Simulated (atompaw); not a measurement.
# A PAW (atompaw) potential for Ge, from input to tests

Do these settings give a usable potential? It is generated, then checked for scattering, ghosts and hardness.

Program: atompaw 4.2.0.5. Reference atom: PBE, scalar-relativistic, spherical and spin-unpolarised. All values are calculated.

**1. Starting point**

The settings as typed:

- element: germanium (Ge, Z = 32)
- type: PAW
- frozen core: [Ne]
- valence charge: 22
- reference configuration: 3s2 3p6 3d10 4s2 4p2
- partial waves: 3s (bound): rc 1.00 bohr; 4s (bound): rc 0.90 bohr; 3p (bound): rc 1.05 bohr; 4p (bound): rc 1.15 bohr; 3d (bound): rc 1.35 bohr; 3d channel at -1.8 Ry: rc 1.35 bohr
- local potential: bessel scheme, radius 1.15 bohr
- core correction: smooth core density matched at 1.15 bohr
- augmentation charge: besselshape compensation charge, radius 1.00 bohr; PAW radius 1.35 bohr; waves and projectors: modrrkj vanderbiltortho

An earlier all-electron run gives the scale for the radii.

All-electron outer shells of the reference configuration (PBE, scalar-relativistic, ld1.x):

```csv
shell,level (eV),outermost node (bohr),outermost maximum (bohr)
2s,-1371.79,0.06,0.18
2p,-1198.71,–,0.14
3s,-168.49,0.26,0.54
3p,-115.62,0.23,0.54
3d,-29.31,–,0.50
4s,-11.73,0.77,1.75
4p,-3.90,0.82,2.22
```

**2. Generation**

Ge.input

```
Ge 32
GGA-PBE scalarrelativistic loggrid 1500 logderivrange -14 5 476
4 4 3 0 0 0
4 1 2
0 0 0
c
c
v
v
c
v
v
v
2
1.35 1.00 1.15 1.15
n
n
y
-1.8
n
modrrkj vanderbiltortho besselshape
bessel
1.00
0.90
1.05
1.15
1.35
1.35
PWSCFOUT
UPFDX 0.0125d0 UPFXMIN -7.d0 UPFZMESH 32.d0
END
```

Run with:

```console
$ atompaw < Ge.input > Ge.log
```

The output, the file Ge (summary file):

```text
 Completed calculations for Ge (AE)

 Exchange-correlation type: GGA, Perdew-Burke-Ernzerhof

 Radial integration grid is logarithmic 
 r0 =   2.6318935E-04 h =   8.4220592E-03   n =      1500 rmax =   8.0000000E+01

 Scalar relativistic calculation

 AEatom converged in  45 iterations
   nz     =  32.00
   delta  =       7.277161773879E-17

 All Electron Orbital energies:         
  n  l      occupancy      energy
  1  0      2.0000000E+00 -8.0563144E+02
  2  0      2.0000000E+00 -1.0082498E+02
  3  0      2.0000000E+00 -1.2383854E+01
  4  0      2.0000000E+00 -8.6224754E-01
  2  1      6.0000000E+00 -8.8103621E+01
  3  1      6.0000000E+00 -8.4979466E+00
  4  1      2.0000000E+00 -2.8630833E-01
  3  2      1.0000000E+01 -2.1543072E+00

 Total energy
   Total                    :    -4197.66637632372294

 ---
 Completed calculations for Ge (SC)

 Exchange-correlation type: GGA, Perdew-Burke-Ernzerhof

 Radial integration grid is logarithmic 
 r0 =   2.6318935E-04 h =   8.4220592E-03   n =      1500 rmax =   8.0000000E+01

 Scalar relativistic calculation

 SCatom converged in   3 iterations
   nz     =  32.00
   delta  =       3.253709725919E-17

 Valence Electron Orbital energies:         
  n  l      occupancy      energy
   3  0      2.0000000E+00 -1.2383854E+01
   4  0      2.0000000E+00 -8.6224754E-01
   3  1      6.0000000E+00 -8.4979466E+00
   4  1      2.0000000E+00 -2.8630833E-01
   3  2      1.0000000E+01 -2.1543072E+00

 Total energy
   Total                    :    -4197.66637631916365
   Valence                  :     -691.85748044844433

 PAW parameters: 
       lmax =            2
         rc =    1.3573841032319487     
        irc =         1016
   rc_shape =    1.0022992264558814     
    rc_vloc =    1.1566253930665653     
    rc_core =    1.1566253930665653     
   Vloc: truncated form - Vps(r)=A.sin(qr)/r for r<rc
   Projector type: modified RKKJ projectors + Vanderbilt ortho.
   Bessel compensation charge shape zeroed at   1.0023E+00

 Number of basis functions     6
 No.   n  nodes  l      Energy         Cp coeff         Occ
  1    3    2    0   -0.1238385E+02  0.4771747E+00  0.2000000E+01
  2    4    3    0   -0.8622475E+00  0.1079561E+02  0.2000000E+01
  3    3    1    1   -0.8497947E+01 -0.1748202E+01  0.6000000E+01
  4    4    2    1   -0.2863083E+00 -0.1218888E+03  0.2000000E+01
  5    3    0    2   -0.2154307E+01  0.4935532E+00  0.1000000E+02
  6  999    1    2   -0.1800000E+01  0.9492132E-02  0.0000000E+00

 Eigenvalues of overlap operator (in the basis of projectors):
    1        3.37989485E-03
    2        6.68878493E-01
    3        1.87131972E+00
    4        2.12590562E+01
    5        2.63280173E+01
    6        2.27793691E+02

 Orbital leakage outside PAW augmentation regions
   orb  is_core?  %out_of_sphere
   1 0    T           0.00
   2 0    T           0.00
   3 0    F           0.78
   4 0    F          84.97
   2 1    T           0.00
   3 1    F           1.59
   4 1    F          94.20
   3 2    F           7.36

 Summary of PAW energies
   Total valence energy     :   -691.85755465433749
   Smooth energy            :    242.54957349675630
   One center               :   -934.40712815109373
   Smooth kinetic           :     99.40129077992060
   Vloc energy              :     65.51204578484246
   Smooth exch-corr         :    -21.04354022938463
   One-center xc            :   -137.95018171367721
```

Run time: 9.7 s. Hardware: 1 thread of AMD EPYC 7R43, shared host.

Partial waves on a coarse radial grid (AE all-electron, PS pseudo):

```
r (bohr)    3s AE   3s PS
   0.052   0.1418  0.2340
   0.104  -0.5865  0.4608
   0.156  -0.7491  0.6736
   0.208  -0.4515  0.8662
   0.260   0.0326  1.0334
   0.312   0.5160  1.1707
   0.363   0.9023  1.2738
   0.415   1.1789  1.3453
   0.467   1.3421  1.3828
   0.519   1.4110  1.3877
   0.571   1.4089  1.3626
   0.623   1.3571  1.3114
   0.675   1.2737  1.2389
   0.727   1.1723  1.1504
   0.779   1.0625  1.0513
   0.831   0.9517  0.9473
   0.883   0.8443  0.8431
   0.935   0.7431  0.7430
   0.987   0.6499  0.6499
   1.038   0.5667  0.5667
   1.090   0.4908  0.4908
   1.142   0.4233  0.4233
   1.194   0.3639  0.3639
   1.246   0.3119  0.3119
   1.298   0.2667  0.2667
   1.350   0.2275  0.2275
```

**3. Logarithmic derivatives**

Taken from the files of the generation run. The phase is arctan(r·u′/u) with u = r·R, unwrapped, with energies in Ry. A pole is an energy at which the radial function vanishes at the test radius. The pseudo phase is shifted by a multiple of π to meet the all-electron one at the reference energy. Levels narrower than the energy grid can be missing from the poles. The last column is the largest difference on the grid between −1 and +1 Ry.

| channel | radius (bohr) | reference (Ry) | poles AE | poles PS | window around the reference with phases within 0.05 rad (Ry) | largest difference near zero (rad) |
| --- | --- | --- | --- | --- | --- | --- |
| s | 1.36 | -0.86 | -12.07 | -12.07 | the whole range | 0.000 |
| p | 1.36 | -0.29 | -8.04 | -8.04 | the whole range | 0.000 |
| d | 1.36 | -2.15 | -1.32 | -1.32 | the whole range | 0.000 |

Phases (rad) along the scan:

```
E (Ry)    s AE    s PS    d AE    d PS
-14.00   1.264   1.264   1.371   1.371
-13.04   1.021   1.021   1.364   1.364
-12.08  -1.569  -1.569   1.355   1.355
-11.12  -1.721  -1.721   1.345   1.345
-10.16  -1.767  -1.767   1.333   1.333
 -9.20  -1.796  -1.797   1.320   1.319
 -8.24  -1.822  -1.822   1.302   1.302
 -7.28  -1.848  -1.848   1.281   1.281
 -6.32  -1.877  -1.877   1.251   1.251
 -5.36  -1.912  -1.912   1.206   1.206
 -4.40  -1.955  -1.955   1.125   1.125
 -3.44  -2.011  -2.012   0.907   0.907
 -2.48  -2.091  -2.091  -0.465  -0.465
 -1.52  -2.209  -2.209  -1.513  -1.513
 -0.56  -2.399  -2.399  -1.704  -1.704
  0.40  -2.723  -2.723  -1.798  -1.798
  1.36  -3.224  -3.225  -1.874  -1.874
  2.32  -3.739  -3.741  -1.955  -1.955
  3.28  -4.082  -4.084  -2.061  -2.059
  4.24  -4.284  -4.286  -2.219  -2.215
```

**4. Plane-wave convergence, by spherical Bessel functions**

This step uses the generator's waves and projectors in a separate script. Basis: spherical Bessel functions vanishing at 20 bohr, q² up to the cutoff; potential fixed at the reference.

All-electron valence levels (Ry): 3s -12.3839, 4s -0.8622, 3p -8.4979, 4p -0.2863, 3d -2.1543. The lowest levels of each channel (Ry) by cutoff; the last column sums, over occupied levels, occupation times the distance from the level at 400 Ry. A positive value at high cutoff is not a bound level.

```
cutoff (Ry)      s #1     s #2     p #1     p #2     d #1    f #1  Σ f·Δε (mRy)
          8   -8.9790  -0.4547  -1.6505  -0.0247  -0.2418  0.1080       68358.1
         15  -11.0717  -0.6519  -3.9852  -0.1057  -1.3565  0.1080       38461.0
         21  -11.9192  -0.7635  -5.7446  -0.1731  -1.8671  0.1080       20745.3
         35  -12.3428  -0.8458  -8.1028  -0.2694  -2.1178  0.1080        2884.6
         50  -12.3811  -0.8614  -8.4602  -0.2848  -2.1521  0.1080         259.2
         60  -12.3813  -0.8621  -8.4906  -0.2861  -2.1538  0.1080          54.5
         90  -12.3835  -0.8622  -8.4954  -0.2863  -2.1542  0.1080          17.8
        100  -12.3837  -0.8622  -8.4967  -0.2863  -2.1542  0.1080           9.1
        120  -12.3837  -0.8622  -8.4976  -0.2863  -2.1542  0.1080           3.3
        160  -12.3838  -0.8622  -8.4977  -0.2863  -2.1543  0.1080           1.5
        180  -12.3838  -0.8622  -8.4978  -0.2863  -2.1543  0.1080           0.8
        230  -12.3838  -0.8622  -8.4979  -0.2863  -2.1543  0.1080           0.3
        400  -12.3838  -0.8622  -8.4979  -0.2863  -2.1543  0.1080           0.0
```

The sum stays within 10 mRy from 100 Ry and within 1 mRy from 180 Ry. The sum leaves out empty levels, which can need more. Ghost test: no level below the all-electron spectrum of its channel (s, p, d, f tested).

**5. Results**

| quantity | value |
| --- | --- |
| cutoffs for 10 and 1 mRy, occupied levels | 100 Ry and 180 Ry |
| bound ghosts | none found |
| largest phase difference near zero energy, channels read | 0.000 rad |
| lowest eigenvalue of the overlap (Bessel basis) | 0.006 (d) |
| share of valence orbitals outside the PAW sphere | 3s 1 %, 4s 85 %, 3p 2 %, 4p 94 %, 3d 7 % |
| UPF file | written |

**Reading.** The overlap operator is nearly singular (0.006). By its cutoff, 100 Ry for the looser tolerance, it is hard. The slowest occupied level is 3p: taken alone it needs 110 Ry to come within 1 mRy, against 80 Ry for 3s. The Bessel-basis test finds no level below the valence levels. Near zero energy the phases of the channels with partial waves agree within 0.001 rad.
